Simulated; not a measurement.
# Sn3F: which structure is lowest, part 2 of 4

Aim: relax 2 candidate structures of Sn3F by the same steps and rank them by energy.

DFT PBE, scalar-relativistic, plane waves, PAW. Earlier steps stand in the parts before.

## 4. Full relaxation (candidate A)


Contents of input.yaml:

```yaml
crystal:
  lattice:
    - [5.2243097063, 0.0, 0.0]
    - [-2.6121548532, 4.5243849229, 0.0]
    - [0.0, 0.0, 7.933700815]
  atoms:
    - { symbol: Sn, position: [0.0, 0.0, 0.25] }
    - { symbol: Sn, position: [0.0, 0.0, 0.75] }
    - { symbol: Sn, position: [0.3333333333, 0.6666666667, 0.5489299784] }
    - { symbol: Sn, position: [0.6666666667, 0.3333333333, 0.0489299784] }
    - { symbol: Sn, position: [0.3333333333, 0.6666666667, 0.9510700216] }
    - { symbol: Sn, position: [0.6666666667, 0.3333333333, 0.4510700216] }
    - { symbol: F, position: [0.3333333333, 0.6666666667, 0.25] }
    - { symbol: F, position: [0.6666666667, 0.3333333333, 0.75] }
basis:
  ecutwfc: 420
kpoints:
  mp_grid: { grid: [12, 12, 6] }
hamiltonian:
  xc: pbe
scf:
  occupations: { method: gaussian, width: 0.1 }
output:
  forces: true
  stress: true
  eigenvalues: true
relax:
  adjacent_minimum: "off"
  f_tol: 0.01
  max_steps: 80
  cell: { stress_tol: 0.05 }
```

Launch:

```
dft run input.yaml --threads 1 --pin off --max-ram 2560MiB --backend cpu --events-out ev --progress --plain --runs-dir out
```

Output:

```text
Warning: RAYON_NUM_THREADS=1 ignored (pool sized by the plan → 1); use --threads N
Engine: dft, aarch64-unknown-linux-gnu
Pseudopotentials: kind: paw
Pseudopotential: Sn, paw, valence charge 14, recommended cutoff 420 eV (normal), Sn.paw
Pseudopotential: F, paw, valence charge 7, recommended cutoff 420 eV (normal), F.paw
Functional definition: PBE
  parameter kappa = 0.804
  parameter beta = 0.06672455060314922
  exchange = pbe_x(kappa = kappa, mu = beta*pi^2/3)
  correlation = pbe_c(beta = beta)
Crystal: 8 atoms, lattice volume = 187.527 Å³
Basis set: ecut = 420 eV, 3633 PW (Γ), exchange–correlation on 72×72×108 points (8 copies of the dense FFT grid, shifted against one another)
Bands: 59, of which v1, the nominal top of the filled ones, is band 49 counted from 1 (48 counted from 0)
Symmetry: 24 space group operations
Space group: P63/mmc (ITA 194), of the structure as read, at distance tolerance 5.7e-5 Å
k-points: 76 of 864
Non-local potential: Sn, projectors of the file, l = 0: 2, l = 1: 2, l = 2: 2, l = 3: 2
Non-local potential: F, projectors of the file, l = 0: 2, l = 1: 2, l = 2: 1
PAW form: soft (Blöchl's): semilocal exchange-correlation on the pseudo side does not see the compensation charge
PAW one-centre angular grid: Sn, 590 points (default); XC on 64 Gauss nodes
PAW one-centre angular grid: F, 110 points (default); XC on 64 Gauss nodes
Initial density: superposition of atomic densities (neutral atoms: chi_scale 0, normalization atom), corrected by the library's trained network
Initial wavefunctions: pseudopotential atomic-orbital guess
Functional: x = pbe(κ = 0.804, μ = 0.2195149727645171), c = pbe(β = 0.06672455060314922)
SCF iter   1: F=—  HF=-37761.148883 eV  |F-HF|=—  |Δ(HF+E_count)|=         —  Δρ=3.20e-3  dr2=2.46e-2  ethr=1.77e-3  ⟨swp⟩=7.1  Hψ=17440  notcnv=0  defer=1
preconditioner: auto → Kerker (q_TF=auto, 2.449 Å⁻¹)  [metal: Δε(μ)=0.006 eV  Ē_g=18.379 eV  σ=0.100 eV  W_gap=0.03  n_scr=42 (ndim 8)  ℏωp=26.8 eV  f_vac=0.000  D(μ)=3.58/eV (n_scr^D=22)]
SCF iter   2: F=—  HF=-37761.146655 eV  |F-HF|=—  |Δ(HF+E_count)|=   2.23e-3  Δρ=1.60e-3  dr2=5.73e-3  ethr=2.51e-5  ⟨swp⟩=2.2  Hψ=8805  notcnv=0  defer=2
SCF iter   3: F=—  HF=-37761.146194 eV  |F-HF|=—  |Δ(HF+E_count)|=   4.61e-4  Δρ=8.36e-4  dr2=3.23e-3  ethr=5.85e-6  ⟨swp⟩=2.0  Hψ=4727  notcnv=0  defer=2
SCF iter   4: F=—  HF=-37761.145405 eV  |F-HF|=—  |Δ(HF+E_count)|=   7.90e-4  Δρ=2.36e-4  dr2=1.09e-4  ethr=3.30e-6  ⟨swp⟩=2.0  Hψ=5505  notcnv=0  defer=3
SCF iter   5: F=—  HF=-37761.145419 eV  |F-HF|=—  |Δ(HF+E_count)|=   1.46e-5  Δρ=7.09e-5  dr2=9.26e-6  ethr=1.12e-7  ⟨swp⟩=2.0  Hψ=7965  notcnv=0  defer=3
SCF iter   6: F=—  HF=-37761.145349 eV  |F-HF|=—  |Δ(HF+E_count)|=   7.04e-5  Δρ=2.03e-5  dr2=9.35e-7  ethr=9.45e-9  ⟨swp⟩=2.0  Hψ=7812  notcnv=0  defer=3
SCF iter   7: F=-37761.145349 eV  HF=-37761.145349 eV  |F-HF|=5.29e-9  |Δ(HF+E_count)|=   1.61e-7  Δρ=4.27e-6  dr2=3.70e-8  ethr=1.02e-10  ⟨swp⟩=9.1  Hψ=22519  notcnv=0
SCF 1 converged in 7 iterations: F = -37761.145349 eV  dr2 = 3.70e-8
relax step   1: F+E_penalty+E_count = -37761.14534904 eV  Δ(F+E_penalty+E_count) = +0.000e0 eV  max|allowed force component| = 1.082e-1 eV/Å  Δτ_max = 0.0000 Å  P = -0.395 GPa  Ω = 187.527 Å³  (7 SCF iters, dr2 threshold 1.00e-7 eV, accepted)
Crystal: 8 atoms, lattice volume = 185.706 Å³
Basis set: ecut = 420 eV, 3597 PW (Γ), exchange–correlation on 72×72×108 points (8 copies of the dense FFT grid, shifted against one another)
Initial density: handed on by an earlier stage of this run
Initial wavefunctions: those handed on with the density
iter 1 solved again at ethr=3.07e-5 eV; its pass at ethr=3.10e-3 eV (dr2=3.00e-2 eV) is discarded
SCF iter   1: F=—  HF=-37761.144336 eV  |F-HF|=—  |Δ(HF+E_count)|=         —  Δρ=3.31e-3  dr2=2.98e-2  ethr=3.07e-5  ⟨swp⟩=1.1  Hψ=25090  notcnv=0
preconditioner: auto → Kerker (q_TF=auto, 2.453 Å⁻¹)  [metal: Δε(μ)=0.013 eV  Ē_g=18.456 eV  σ=0.100 eV  W_gap=0.07  n_scr=42 (ndim 8)  ℏωp=27.0 eV  f_vac=0.000  D(μ)=3.45/eV (n_scr^D=22)]
SCF iter   2: F=—  HF=-37761.137650 eV  |F-HF|=—  |Δ(HF+E_count)|=   6.69e-3  Δρ=1.70e-3  dr2=8.28e-3  ethr=3.04e-5  ⟨swp⟩=2.1  Hψ=5374  notcnv=0
SCF iter   3: F=—  HF=-37761.135574 eV  |F-HF|=—  |Δ(HF+E_count)|=   2.08e-3  Δρ=8.56e-4  dr2=2.66e-3  ethr=8.45e-6  ⟨swp⟩=2.6  Hψ=7519  notcnv=0
SCF iter   4: F=—  HF=-37761.134848 eV  |F-HF|=—  |Δ(HF+E_count)|=   7.26e-4  Δρ=2.69e-4  dr2=2.33e-4  ethr=2.72e-6  ⟨swp⟩=2.0  Hψ=5545  notcnv=0
SCF iter   5: F=—  HF=-37761.134626 eV  |F-HF|=—  |Δ(HF+E_count)|=   2.22e-4  Δρ=8.74e-5  dr2=2.56e-5  ethr=2.38e-7  ⟨swp⟩=2.0  Hψ=5789  notcnv=0
SCF iter   6: F=—  HF=-37761.134625 eV  |F-HF|=—  |Δ(HF+E_count)|=   1.15e-6  Δρ=2.83e-5  dr2=2.54e-6  ethr=2.61e-8  ⟨swp⟩=2.8  Hψ=7386  notcnv=0
SCF iter   7: F=-37761.134625 eV  HF=-37761.134625 eV  |F-HF|=9.07e-9  |Δ(HF+E_count)|=   1.45e-8  Δρ=6.07e-6  dr2=8.84e-8  ethr=7.47e-10  ⟨swp⟩=7.4  Hψ=17970  notcnv=0
SCF 2 converged in 7 iterations: F = -37761.134625 eV  dr2 = 8.84e-8
relax step   2: F+E_penalty+E_count = -37761.13462481 eV  Δ(F+E_penalty+E_count) = +1.072e-2 eV  max|allowed force component| = 1.931e-1 eV/Å  Δτ_max = 0.0441 Å  P = +0.363 GPa  Ω = 185.706 Å³  energy of the carried Pulay correction = +1.855e-3 eV  (7 SCF iters, dr2 threshold 7.32e-7 eV, rejected (line search))
Crystal: 8 atoms, lattice volume = 186.613 Å³
Basis set: ecut = 420 eV, 3585 PW (Γ), exchange–correlation on 72×72×108 points (8 copies of the dense FFT grid, shifted against one another)
iter 1 solved again at ethr=1.15e-5 eV; its pass at ethr=3.10e-3 eV (dr2=1.13e-2 eV) is discarded
SCF iter   1: F=—  HF=-37761.155633 eV  |F-HF|=—  |Δ(HF+E_count)|=         —  Δρ=2.06e-3  dr2=1.16e-2  ethr=1.15e-5  ⟨swp⟩=2.0  Hψ=22288  notcnv=0
preconditioner: auto → Kerker (q_TF=auto, 2.451 Å⁻¹)  [metal: Δε(μ)=0.008 eV  Ē_g=18.422 eV  σ=0.100 eV  W_gap=0.04  n_scr=42 (ndim 8)  ℏωp=26.9 eV  f_vac=0.000  D(μ)=3.61/eV (n_scr^D=22)]
SCF iter   2: F=—  HF=-37761.153016 eV  |F-HF|=—  |Δ(HF+E_count)|=   2.62e-3  Δρ=1.05e-3  dr2=3.22e-3  ethr=1.15e-5  ⟨swp⟩=2.6  Hψ=7451  notcnv=0
SCF iter   3: F=—  HF=-37761.152190 eV  |F-HF|=—  |Δ(HF+E_count)|=   8.26e-4  Δρ=5.57e-4  dr2=9.61e-4  ethr=3.29e-6  ⟨swp⟩=2.5  Hψ=8216  notcnv=0
SCF iter   4: F=—  HF=-37761.151948 eV  |F-HF|=—  |Δ(HF+E_count)|=   2.42e-4  Δρ=1.70e-4  dr2=8.72e-5  ethr=9.80e-7  ⟨swp⟩=2.0  Hψ=5563  notcnv=0
SCF iter   5: F=—  HF=-37761.151733 eV  |F-HF|=—  |Δ(HF+E_count)|=   2.15e-4  Δρ=5.43e-5  dr2=9.65e-6  ethr=8.90e-8  ⟨swp⟩=2.0  Hψ=8228  notcnv=0
SCF iter   6: F=—  HF=-37761.151732 eV  |F-HF|=—  |Δ(HF+E_count)|=   3.37e-7  Δρ=1.74e-5  dr2=1.01e-6  ethr=9.84e-9  ⟨swp⟩=2.0  Hψ=7197  notcnv=0
SCF iter   7: F=—  HF=-37761.151821 eV  |F-HF|=—  |Δ(HF+E_count)|=   8.83e-5  Δρ=3.79e-6  dr2=3.95e-8  ethr=1.03e-9  ⟨swp⟩=2.0  Hψ=5720  notcnv=0
SCF iter   8: F=—  HF=-37761.151821 eV  |F-HF|=—  |Δ(HF+E_count)|=   6.58e-9  Δρ=1.27e-6  dr2=3.23e-9  ethr=4.03e-11  ⟨swp⟩=2.1  Hψ=7234  notcnv=0
SCF iter   9: F=—  HF=-37761.151821 eV  |F-HF|=—  |Δ(HF+E_count)|=  5.82e-10  Δρ=3.89e-7  dr2=3.14e-10  ethr=3.30e-12  ⟨swp⟩=2.0  Hψ=7317  notcnv=0
SCF iter  10: F=-37761.151821 eV  HF=-37761.151821 eV  |F-HF|=0.00e0  |Δ(HF+E_count)|=  5.82e-11  Δρ=9.13e-8  dr2=2.04e-11  ethr=1.00e-12  ⟨swp⟩=5.1  Hψ=15488  notcnv=0
SCF 3 converged in 10 iterations: F = -37761.151821 eV  dr2 = 2.04e-11
relax step   3: F+E_penalty+E_count = -37761.15182067 eV  Δ(F+E_penalty+E_count) = -6.472e-3 eV  max|allowed force component| = 2.138e-3 eV/Å  Δτ_max = 0.0151 Å  P = -0.077 GPa  Ω = 186.613 Å³  energy of the carried Pulay correction = +9.289e-4 eV  (10 SCF iters, accepted)
[... 9 lines left out ...]
relax step   4: F+E_penalty+E_count = -37761.15207606 eV  Δ(F+E_penalty+E_count) = -2.554e-4 eV  max|allowed force component| = 4.263e-4 eV/Å  Δτ_max = 0.0006 Å  P = -0.028 GPa  Ω = 186.438 Å³  energy of the carried Pulay correction = +1.108e-3 eV  (5 SCF iters, dr2 threshold 3.67e-8 eV, accepted)
[... 10 lines left out ...]
relax step   5: F+E_penalty+E_count = -37761.15094512 eV  Δ(F+E_penalty+E_count) = +1.131e-3 eV  max|allowed force component| = 4.232e-4 eV/Å  Δτ_max = 0.0000 Å  P = -0.037 GPa  Ω = 186.438 Å³  stress off target by 5.50e-2 GPa  SCF on the basis re-selected at this cell (its energy is not comparable with the rows above)  (6 SCF iters)
[... 11 lines left out ...]
relax step   6: F+E_penalty+E_count = -37761.15108879 eV  Δ(F+E_penalty+E_count) = -1.437e-4 eV  max|allowed force component| = 3.622e-6 eV/Å  Δτ_max = 0.0003 Å  P = -0.001 GPa  Ω = 186.312 Å³  energy of the carried Pulay correction = +1.254e-4 eV  (6 SCF iters, dr2 threshold 7.56e-9 eV, accepted)
iter 1 solved again at ethr=3.60e-8 eV; its pass at ethr=3.10e-3 eV (dr2=3.52e-5 eV) is discarded
SCF iter   1: F=—  HF=-37761.151053 eV  |F-HF|=—  |Δ(HF+E_count)|=         —  Δρ=3.71e-6  dr2=4.95e-9  ethr=3.60e-8  ⟨swp⟩=4.0  Hψ=31221  notcnv=0
SCF iter   2: F=—  HF=-37761.150961 eV  |F-HF|=—  |Δ(HF+E_count)|=   9.16e-5  Δρ=2.33e-6  dr2=2.30e-9  ethr=5.05e-12  ⟨swp⟩=4.0  Hψ=12114  notcnv=0
SCF iter   3: F=—  HF=-37761.150961 eV  |F-HF|=—  |Δ(HF+E_count)|=   1.68e-9  Δρ=9.89e-7  dr2=7.35e-10  ethr=2.35e-12  ⟨swp⟩=2.0  Hψ=8178  notcnv=0
SCF iter   4: F=—  HF=-37761.150961 eV  |F-HF|=—  |Δ(HF+E_count)|=  5.24e-10  Δρ=4.95e-7  dr2=1.56e-10  ethr=1.00e-12  ⟨swp⟩=2.0  Hψ=7444  notcnv=0
SCF iter   5: F=-37761.150961 eV  HF=-37761.150961 eV  |F-HF|=7.28e-12  |Δ(HF+E_count)|=  1.67e-10  Δρ=8.47e-8  dr2=1.92e-11  ethr=1.00e-12  ⟨swp⟩=6.9  Hψ=16659  notcnv=0
SCF 7 converged in 5 iterations: F = -37761.150961 eV  dr2 = 1.92e-11
relax step   7: F+E_penalty+E_count = -37761.15096101 eV  Δ(F+E_penalty+E_count) = +1.278e-4 eV  max|allowed force component| = 1.279e-5 eV/Å  Δτ_max = 0.0000 Å  P = -0.002 GPa  Ω = 186.312 Å³  stress off target by 3.37e-3 GPa  SCF on the basis re-selected at this cell (its energy is not comparable with the rows above)  (5 SCF iters)
basis re-selected at this cell: Δ(F+E_penalty+E_count) = +1.278e-4 eV, ΔP = -0.001 GPa vs the last step (what re-selecting the basis moved, of the pressure what is left beyond the Pulay correction that the steps carried, after the strain that the cell walked since its last selection, with what the two solves' SCF thresholds leave and, on support functions, any second-order correction that the steps lacked; it is no measure of the basis error at this ecutwfc). This SCF's stress stands 3.37e-3 GPa from its target on what of the cell is left free (relax.cell.stress_tol is 5.00e-2 GPa) and its largest allowed force component is 1.28e-5 eV/Å (relax.f_tol is 1.00e-2 eV/Å): within both
SCF converged after 5 iterations
Free energy (F): -37761.150961 eV
Harris-Foulkes:  -37761.150961 eV  (|F-HF|=7.28e-12)
Internal energy: -37761.133102 eV  (E = F + TS)
E sigma→0 (E₀):  -37761.142032 eV
Entropy (-TS):   -0.017859 eV (-2.232 meV/atom)
Fermi energy:    9.892480 eV
--- Per-component energies (eV) ---
  E_band       = -587.063805
  E_kinetic    = 1525.141397
  E_local      = -6210.731427  (includes V_loc(G=0)·N_el)
  E_nonlocal   = -49.241471
  E_hartree    = 3588.358066
  E_xc         = -2454.713695
  E_vxc        = -779.464541  (∫ρ·V_xc dr)
  E_paw        = -25210.011924  (= ΣΔE_a)
  E_vpaw       = -2249.487948  (= ΣTr[D̂ρ^β])
  E_aug_tail   = 0.004094  (compensation charges beyond the density's cutoff)
  E_ewald      = -8949.938144
  E_smearing   = -0.017859  (= −TS)
  E_closure    = 0.000000  (closes the sum)
  Σ components = -37761.150961   (vs F -37761.150961, Δ=0.00e0)
--- Forces (eV/Å), atoms counted from 1 ---
  atom   1  Sn    -0.00000000     0.00000000    -0.00000000
  atom   2  Sn     0.00000000    -0.00000000     0.00000000
  atom   3  Sn     0.00000000    -0.00000000     0.00001279
  atom   4  Sn    -0.00000000     0.00000000     0.00001279
  atom   5  Sn     0.00000000    -0.00000000    -0.00001279
  atom   6  Sn    -0.00000000     0.00000000    -0.00001279
  atom   7  F     -0.00000000     0.00000000     0.00000000
  atom   8  F      0.00000000    -0.00000000    -0.00000000
  max |Σ_I F_I| component: 1.27e-17 eV/Å
--- Stress (GPa, compression-positive) ---
       -0.001362      -0.000000      -0.000000
       -0.000000      -0.001362       0.000000
       -0.000000       0.000000      -0.003373
  P = ⅓ Tr σ = -0.0020 GPa (-0.020 kbar)
--- Band table (eV; the first three rows and the last of 76) ---
  k-point 0: bands = ["-13.7958", "-13.7940", "-12.0112", "-12.0112", "-12.0047", "-12.0047", "-12.0030", "-12.0030", "-11.9939", "-11.9939", "-11.9894", "-11.9654", "-11.6994", "-11.6994", "-11.6784", "-11.6784", "-11.6746", "-11.6746", "-11.6530", "-11.6530", "-11.6483", "-11.6413", "-11.5864", "-11.5764", "-11.5764", "-11.5568", "-11.5566", "-11.5566", "-11.5364", "-11.5364", "-11.5193", "-11.5193", "-0.2542", "0.5110", "2.1851", "3.3027", "4.5149", "4.5149", "4.7053", "4.7053", "4.8396", "5.3663", "5.9980", "7.2966", "8.4072", "8.4072", "8.5367", "8.5367", "9.1216", "9.1216", "9.9607", "10.0289", "11.0460", "11.3356", "11.3356", "11.6210", "11.6210", "11.8892", "15.0297"]
  k-point 1: bands = ["-13.7947", "-13.7931", "-12.0108", "-12.0108", "-12.0053", "-12.0053", "-12.0022", "-12.0022", "-11.9945", "-11.9945", "-11.9879", "-11.9671", "-11.6980", "-11.6980", "-11.6793", "-11.6793", "-11.6765", "-11.6751", "-11.6740", "-11.6740", "-11.6548", "-11.6548", "-11.5749", "-11.5749", "-11.5581", "-11.5581", "-11.5507", "-11.5348", "-11.5348", "-11.5323", "-11.5202", "-11.5202", "-0.2236", "0.4149", "2.3535", "3.3083", "4.5292", "4.5292", "4.6944", "4.6944", "4.8540", "5.2099", "6.0947", "6.9381", "8.3882", "8.3882", "8.4645", "8.4645", "9.2616", "9.2616", "9.8629", "10.4764", "10.8491", "10.8491", "11.5085", "11.6545", "12.2332", "12.2332", "15.0864"]
  k-point 2: bands = ["-13.7924", "-13.7915", "-12.0096", "-12.0096", "-12.0065", "-12.0065", "-12.0005", "-12.0005", "-11.9961", "-11.9961", "-11.9836", "-11.9717", "-11.7145", "-11.7119", "-11.6941", "-11.6941", "-11.6831", "-11.6831", "-11.6708", "-11.6708", "-11.6595", "-11.6595", "-11.5712", "-11.5712", "-11.5617", "-11.5617", "-11.5311", "-11.5311", "-11.5228", "-11.5228", "-11.5103", "-11.5015", "-0.1319", "0.2150", "2.7345", "3.2814", "4.5673", "4.5673", "4.6632", "4.6632", "4.8624", "4.9738", "6.1702", "6.4140", "8.3486", "8.3486", "8.3666", "8.3666", "9.5611", "9.5611", "9.8743", "10.3508", "10.3508", "10.8207", "11.8241", "12.3304", "13.0886", "13.0886", "14.9034"]
  k-point 75: bands = ["-13.7902", "-13.7902", "-12.0020", "-12.0020", "-12.0002", "-12.0002", "-11.9953", "-11.9953", "-11.9926", "-11.9926", "-11.9818", "-11.9818", "-11.7514", "-11.7514", "-11.7235", "-11.7235", "-11.6630", "-11.6630", "-11.6607", "-11.6607", "-11.6088", "-11.6088", "-11.6053", "-11.6053", "-11.6022", "-11.6022", "-11.5732", "-11.5732", "-11.4729", "-11.4729", "-11.4612", "-11.4612", "1.2744", "1.2744", "2.1131", "2.1131", "3.3027", "3.3027", "3.8321", "3.8321", "5.4114", "5.4114", "5.4456", "5.4456", "7.6611", "7.6611", "8.7811", "8.7811", "9.6417", "9.6417", "11.5326", "11.5326", "11.7866", "11.7866", "13.4956", "13.4956", "14.7771", "14.7771", "14.9446"]
--- Relaxed structure (5 steps of the walk, 4 accepted, 2 SCFs on fresh bases) ---
  F+E_penalty+E_count = -37761.15096101 eV   max|allowed force component| = 1.279e-5 eV/Å   (the final SCF, on the basis selected at the relaxed cell)
  cell:  # Å, volume = 186.3123 Å³
    - [5.200944680211092, 2.873835929412266e-11, -1.9376191571308013e-19]
    - [-2.600472340130434, 4.504150216725969, 9.688095785746739e-20]
    - [-2.9424922239084243e-19, 1.8908883705611797e-34, 7.9532810620209675]
  atoms:
    - { symbol: Sn, position: [7.222237291452134e-35, 3.8133630786342164e-34, 0.25] }
    - { symbol: Sn, position: [-1.2037062152420224e-34, -3.565051064207706e-34, 0.75] }
    - { symbol: Sn, position: [0.3333333333333333, 0.6666666666666666, 0.5471417131013964] }
    - { symbol: Sn, position: [0.6666666666666666, 0.3333333333333333, 0.047141713101396344] }
    - { symbol: Sn, position: [0.3333333333333333, 0.6666666666666666, 0.9528582868986037] }
    - { symbol: Sn, position: [0.6666666666666666, 0.3333333333333333, 0.45285828689860375] }
    - { symbol: F, position: [0.3333333333333333, 0.6666666666666666, 0.25] }
    - { symbol: F, position: [0.6666666666666666, 0.3333333333333333, 0.75] }
```

It took 7.4 min on 1 thread of Arm Neoverse V1, shared host; peak memory 0.82 GiB.

Relaxation path:

```
step  E - E(step 1) (eV/cell)  largest force component (eV/Å)  pressure (GPa)  volume (Å³)
   1                   0.0000                          0.1082           -0.39       187.53
   2                   0.0107                          0.1931            0.36       185.71
   3                  -0.0065                          0.0021           -0.08       186.61
   4                  -0.0067                          0.0004           -0.03       186.44
   5                  -0.0056                          0.0004           -0.04       186.44
   6                  -0.0057                          0.0000            0.00       186.31
   7                  -0.0056                          0.0000            0.00       186.31
```

Step 1 is the start. Steps 5, 7 each repeat the geometry before them on a plane-wave basis chosen anew, so the energy can jump there without any move. Step 2 was tried and not accepted.

|  | before | after | change |
| --- | --- | --- | --- |
| a (Å) | 5.224 | 5.201 | -0.4 % |
| b (Å) | 5.224 | 5.201 | -0.4 % |
| c (Å) | 7.934 | 7.953 | +0.2 % |
| volume (Å³/atom) | 23.44 | 23.29 | -0.6 % |
| shortest distance (Å) | 2.372 | 2.363 | -0.4 % |
| space group (0.01 Å) | P6_3/mmc | P6_3/mmc | same |

Forces and stress were held to the start's 24 operations: a distortion of lower symmetry was not tested.

## 5. Candidate B: anti-BiF3 (D0_3) type (Fm-3m, No. 225)

It takes space group Fm-3m (No. 225, cubic). Conventional cell: a = 7.375 Å, b = 7.375 Å, c = 7.375 Å, α = 90.00°, β = 90.00°, γ = 90.00°. Sn (site symmetry m-3m) is surrounded by 8 Sn at 3.19 Å. Around Sn (site symmetry -43m) lie 4 Sn at 3.19 Å and 4 F at 3.19 Å. F (site symmetry m-3m) has 8 Sn at 3.19 Å as nearest neighbours.

```cif
data_structure
_symmetry_space_group_name_H-M 'Fm-3m'
_symmetry_Int_Tables_number 225
_cell_length_a 7.3747
_cell_length_b 7.3747
_cell_length_c 7.3747
_cell_angle_alpha 90.000
_cell_angle_beta 90.000
_cell_angle_gamma 90.000
_cell_volume 401.08
loop_
_atom_site_label
_atom_site_type_symbol
_atom_site_symmetry_multiplicity
_atom_site_Wyckoff_symbol
_atom_site_fract_x
_atom_site_fract_y
_atom_site_fract_z
_atom_site_occupancy
Sn1 Sn 4 b 0.50000 0.00000 0.00000 1
Sn2 Sn 8 c 0.25000 0.75000 0.75000 1
F1 F 4 a 0.00000 0.00000 0.00000 1
```

## 6. Quick check of gap, pressure and forces (candidate B)

Contents of input.yaml:

```yaml
crystal:
  lattice:
    - [0.0, 3.6873539368, 3.6873539368]
    - [3.6873539368, 0.0, 3.6873539368]
    - [3.6873539368, 3.6873539368, 0.0]
  atoms:
    - { symbol: Sn, position: [0.5, 0.5, 0.5] }
    - { symbol: Sn, position: [0.25, 0.25, 0.25] }
    - { symbol: Sn, position: [0.75, 0.75, 0.75] }
    - { symbol: F, position: [0.0, 0.0, 0.0] }
basis:
  ecutwfc: 420
kpoints:
  mp_grid: { grid: [4, 4, 4] }
hamiltonian:
  xc: pbe
scf:
  occupations: { method: gaussian, width: 0.1 }
  lower_state_search: "off"
output:
  forces: true
  stress: true
  eigenvalues: true
```

Launch:

```
dft run input.yaml --threads 1 --pin off --max-ram 2560MiB --backend cpu --events-out ev --progress --plain --runs-dir out
```

Output, shortened:

```text
Warning: RAYON_NUM_THREADS=1 ignored (pool sized by the plan → 1); use --threads N
[...]
[... 4 set-up lines as earlier in the session ...]
[...]
Crystal: 4 atoms, lattice volume = 100.271 Å³
[...]
--- Forces (eV/Å), atoms counted from 1 ---
  atom   1  Sn     0.00000000    -0.00000000     0.00000000
  atom   2  Sn    -0.00000000    -0.00000000     0.00000000
  atom   3  Sn    -0.00000000    -0.00000000     0.00000000
  atom   4  F     -0.00000000     0.00000000    -0.00000000
[...]
--- Stress (GPa, compression-positive) ---
       -3.453154       0.000000      -0.000000
        0.000000      -3.453154       0.000000
       -0.000000       0.000000      -3.453154
  P = ⅓ Tr σ = -3.4532 GPa (-34.532 kbar)
--- Band table (eV; the first three rows and the last of 8) ---
[...]
```

Wall time 1.9 s (1 thread of Arm Neoverse V1, shared host); peak memory 0.32 GiB.

Read-out: pressure -3.5 GPa, largest force 0.00 eV/Å, gap on this mesh none (metal). The gap decides the next run's mesh: 12×12×12 points.

(Part 2 of 4 ends here.)
